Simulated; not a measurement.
# TiS: the cost of one run

Method: DFT PBE, scalar-relativistic, plane waves, PAW.

1 further run of the same task is left out (set aside as unsound or not needed).

### 1 Starting point

Symmetry: I4_1md, No. 109, tetragonal system. Conventional cell: a = 3.235 Å, b = 3.235 Å, c = 11.356 Å, α = 90.00°, β = 90.00°, γ = 90.00°. Ti (site symmetry 2mm) is surrounded by 6 S at 2.48 Å. S (site symmetry 2mm) has 6 Ti at 2.48 Å as nearest neighbours.

Coordinates:

```cif
data_structure
_symmetry_space_group_name_H-M 'P 1'
_symmetry_Int_Tables_number 1
_cell_length_a 6.1213
_cell_length_b 6.1213
_cell_length_c 6.1213
_cell_angle_alpha 149.356
_cell_angle_beta 149.356
_cell_angle_gamma 43.887
_cell_volume 59.42
loop_
_atom_site_label
_atom_site_type_symbol
_atom_site_fract_x
_atom_site_fract_y
_atom_site_fract_z
_atom_site_occupancy
Ti1 Ti 0.47829 0.97828 0.50000 1
Ti2 Ti 0.72828 0.72828 0.00000 1
S1 S 0.06232 0.56232 0.50000 1
S2 S 0.31231 0.31231 0.00000 1
```

It is the end of an earlier relaxation with the same method, from a generated guess; it needn't be the stable form of this composition. At a tolerance of 0.05 Å it has space group I4_1md (No. 109); it has 14.85 Å³/atom, an uncorrected energy of -1.48 eV/atom over the elements.

### 2 Bands, states and charges

Input file input.yaml:

```yaml
crystal:
  lattice:
    - [-1.6174898, 1.6174898, 5.6777912]
    - [1.6174898, -1.6174898, 5.6777912]
    - [1.6174898, 1.6174898, -5.6777912]
  atoms:
    - { symbol: Ti, position: [0.478285, 0.978285, 0.5] }
    - { symbol: Ti, position: [0.728285, 0.728285, 0.0] }
    - { symbol: S, position: [0.062315, 0.562315, 0.5] }
    - { symbol: S, position: [0.312315, 0.312315, 0.0] }
basis:
  ecutwfc: 420
kpoints:
  mp_grid: { grid: [20, 20, 20] }
  band_path:
    path:
      - [[0.0, 0.0, 0.0], [0.0, 0.0, 0.5], [0.25, 0.25, 0.25], [0.0, 0.5, 0.0], [0.0, 0.0, 0.0], [0.5, 0.5, -0.5], [0.27028917, 0.72971083, -0.27028917]]
      - [[-0.27028917, 0.27028917, 0.27028917], [0.0, 0.0, 0.0]]
      - [[0.0, 0.0, 0.5], [-0.04057834, 0.04057834, 0.5]]
      - [[0.5, 0.5, -0.04057834], [0.5, 0.5, -0.5]]
    npoints: 14
hamiltonian:
  xc: pbe
scf:
  occupations: { method: gaussian, width: 0.1 }
  n_extra_bands: 10
output:
  forces: true
  stress: true
  eigenvalues: true
  populations: true
  dos: { projected: true, de: 0.02, nscf_kmesh: { grid: [24, 24, 24] } }
  bader: true
  write_density: true
  write_potential: true
  elf: true
  volumetric_format: npy
```

Launch:

```console
$ dft run input.yaml --threads 1 --pin off --max-ram 3072MiB --backend cpu --events-out ev --progress --plain --runs-dir out
```

Q: Estimate wall time and peak memory on 1 thread of AMD EPYC 9R45 (Zen 5), shared host.

About 2.1 min, with a peak of 1.4 GiB.
